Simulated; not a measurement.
# SiSe (SMILES [Si][Se]): levels of theory compared

Wanted: a comparison of 6 runs (PBE/STO-3G, PBE0/STO-3G, UPBE/STO-3G, wB97X/STO-3G, CCSD(T)/STO-3G, UCCSD(T)/STO-3G) of SiSe. 

The results are computed with an electronic-structure code.

48 further runs of the same task are left out: 13 that didn't finish, 35 set aside as unsound or not needed.

### Step 1. The system as given

The species is SiSe (2 atoms), meant as a singlet with charge 0. As SMILES, `[Si][Se]`. The Se2–Si1 distance was set to 3.187 Å, away from the relaxed value.

Bond lengths: Si1–Se2 3.187 Å.

### Step 2. A single-point energy at PBE/STO-3G (run 1)

The input, in.yaml:

```yaml
crystal:
  periodic: [false, false, false]
  atoms:
    - {symbol: Si, position_ang: [0.000000, 0.000000, -1.062270]}
    - {symbol: Se, position_ang: [0.000000, 0.000000, 2.124530]}
basis:
  gaussian:
    orbitals: STO-3G
total_charge: 0
hamiltonian:
  xc: {name: PBE}
accuracy: high
```

Started as:

```console
dft run in.yaml --threads 1 --pin off --max-ram 2610MiB --events-out events.jsonl --progress --plain --runs-dir runs
```

Log:

```text
Warning: RAYON_NUM_THREADS=1 ignored (pool sized by the plan → 1); use --threads N
Functional definition: PBE
  name "PBE"
  parameter kappa = 0.804
  parameter beta = 0.06672455060314922
  exchange = pbe_x(kappa = kappa, mu = beta*pi^2/3)
  correlation = pbe_c(beta = beta)
343 factors; integrals over basis functions are off by at most 6.6e-9 eV
mean field evaluation 1: about -72370.6841 eV, gradient 2.8e1 eV
mean field evaluation 2: about -72251.1230 eV, gradient 3.7e1 eV
mean field evaluation 4: about -72368.3803 eV, gradient 2.3e1 eV
mean field evaluation 8: about -72388.0721 eV, gradient 1.7e-2 eV
mean field evaluation 16: about -72378.7022 eV, gradient 4.5e1 eV
mean field evaluation 32: about -72387.0950 eV, gradient 2.4e0 eV
mean field evaluation 64: about -72387.3051 eV, gradient 1.5e0 eV
mean field evaluation 96: about -72387.8350 eV, gradient 3.9e0 eV
mean field -72388.04817120 eV, -2660.2117039101 hartree, gradient 6.3e-8 eV, S^2 0.000000; 5 other end points of the search recorded, 0 dependent functions left out
reference -72388.04817289 eV, -2660.2117039725 hartree; 24, 24 occupied and 3, 3 virtual orbitals, 343 factors
Total energy: -72388.04817289 eV, -2660.2117039725 hartree
```

It took 3.3 s on 1 thread of Arm Neoverse V1, shared host; peak memory 0.09 GiB.

### Step 3. The energy at PBE0/STO-3G (run 2)

The input, input.yaml:

```yaml
basis:
  gaussian:
    orbitals: STO-3G
crystal:
  periodic: [false, false, false]
  atoms:
    - {symbol: Si, position_ang: [0.000000, 0.000000, -1.062270]}
    - {symbol: Se, position_ang: [0.000000, 0.000000, 2.124530]}
accuracy: high
hamiltonian:
  xc: pbe0
```

Started as:

```console
dft run input.yaml --threads 1 --pin off --max-ram 2610MiB --events-out events.jsonl --progress --plain --runs-dir runs
```

Log:

```text
Warning: RAYON_NUM_THREADS=1 ignored (pool sized by the plan → 1); use --threads N
Functional definition: PBE0
  name "PBE0"
  parameter a = 0.25
[... 2 set-up lines as earlier in the session ...]
  exchange = (1 - a)*pbe_x(kappa = kappa, mu = beta*pi^2/3) + a*exact_x
[... 1 set-up line as earlier in the session ...]
343 factors; integrals over basis functions are off by at most 6.6e-9 eV
mean field evaluation 1: about -72377.6844 eV, gradient 2.6e1 eV
mean field evaluation 2: about -72259.7928 eV, gradient 4.0e1 eV
mean field evaluation 4: about -72376.2415 eV, gradient 2.3e1 eV
mean field evaluation 8: about -72393.8247 eV, gradient 1.1e-2 eV
mean field evaluation 16: about -72392.5954 eV, gradient 1.8e1 eV
mean field -72393.80849245 eV, -2660.4233918119 hartree, gradient 7.0e-8 eV, S^2 0.000000; 3 other end points of the search recorded, 0 dependent functions left out
reference -72393.80849373 eV, -2660.4233918589 hartree; 24, 24 occupied and 3, 3 virtual orbitals, 343 factors
Total energy: -72393.80849373 eV, -2660.4233918589 hartree
```

It took 1.1 s on 1 thread of Arm Neoverse V1, shared host; peak memory 0.089 GiB.

Runs 3 to 4 aren't shown in full; the table further down has their settings and results.

### Step 4. A single-point energy at CCSD(T)/STO-3G (run 5)

The input, run.yaml:

```yaml
crystal:
  periodic: [false, false, false]
  atoms:
    - {symbol: Si, position_ang: [0.000000, 0.000000, -1.062270]}
    - {symbol: Se, position_ang: [0.000000, 0.000000, 2.124530]}
basis:
  gaussian:
    orbitals: STO-3G
correlation:
  method: ccsd_t
  frozen_orbitals: {Se: 9, Si: 5}
accuracy: high
scf:
  omitted_lower_state_checks: [cluster_reference, increment]
```

Started as:

```console
dft run run.yaml --threads 1 --pin off --max-ram 2610MiB --events-out events.jsonl --progress --plain --runs-dir runs
```

Log:

```text
Warning: RAYON_NUM_THREADS=1 ignored (pool sized by the plan → 1); use --threads N
[... 15 lines left out ...]
14 core orbitals not correlated: weight in the atoms' cores, before any rotation towards them, 1.000 or more for the frozen orbitals, at most 0.000 for the correlated occupied ones
[... 73 lines left out ...]
Total energy: -72353.76199482 eV, -2658.9517101685 hartree
Checks for a lower state left out: cluster_reference, increment
```

Wall time 0.7 s (1 thread of Arm Neoverse V1, shared host).

### Step 5. The energy at UCCSD(T)/STO-3G (run 6)

The input, input.yaml:

```yaml
crystal:
  periodic: [false, false, false]
  atoms:
    - symbol: Si
      position_ang: [0.000000, 0.000000, -1.062270]
    - symbol: Se
      position_ang: [0.000000, 0.000000, 2.124530]
basis:
  gaussian:
    orbitals: STO-3G
magnetization:
  spin_polarized: true
correlation:
  method: ccsd_t
  frozen_orbitals: {Se: 9, Si: 5}
accuracy: high
scf:
  omitted_lower_state_checks: [cluster_reference, increment]
```

Started as:

```console
dft run input.yaml --threads 1 --pin off --max-ram 2610MiB --events-out events.jsonl --progress --plain --runs-dir runs
```

Log:

```text
Warning: RAYON_NUM_THREADS=1 ignored (pool sized by the plan → 1); use --threads N
[... 20 lines left out ...]
14 core orbitals not correlated: weight in the atoms' cores, before any rotation towards them, 1.000 or more for the frozen orbitals, at most 0.000 for the correlated occupied ones
[... 85 lines left out ...]
Total energy: -72356.31902820 eV, -2659.0456794119 hartree
Checks for a lower state left out: cluster_reference, increment
```

Wall time 2.2 s (1 thread of Arm Neoverse V1, shared host).

### Step 6. Overview of the runs

| run | level | frozen core orbitals | energy (Eh) | wall time |
| --- | --- | --- | --- | --- |
| 1 | PBE/STO-3G | – | -2660.211704 | 3.3 s |
| 2 | PBE0/STO-3G | – | -2660.423392 | 1.1 s |
| 3 | UPBE/STO-3G | – | -2660.227408 | 8.7 s |
| 4 | wB97X/STO-3G | – | -2660.767118 | 5.1 s |
| 5 | CCSD(T)/STO-3G | 14 | -2658.951710 | 0.7 s |
| 6 | UCCSD(T)/STO-3G | 14 | -2659.045679 | 2.2 s |

### Step 7. Results

```
                                           quantity           value
                                run 6: total energy  -2659.04568 Eh
run 6: correlation energy (14 core orbitals frozen)       -31.8 mEh
                              run 6: (T) correction       -0.95 mEh
           run 6: ⟨S²⟩ of the reference determinant           1.703
                               run 6: T1 diagnostic           0.054
```

In words: Totals of different functionals can't be ranked against each other. In run 5 the T1 diagnostic is large, so a single reference may not serve. In run 5 the log says that unrestricted orbitals would lower the reference, so the values rest on an unstable closed-shell determinant (other closed-shell runs at this shape may share the fault). In runs 1, 2, 3, 4, 5, 6 the basis is minimal, so the values are rough. Spin contamination of the reference: run 6 ⟨S²⟩ = 1.70, run 3 ⟨S²⟩ = 1.06. Where it is this large, the reference is a mixture of spin states, and values that rest on it are in doubt. All runs together took 21 s, the longest 8.7 s.
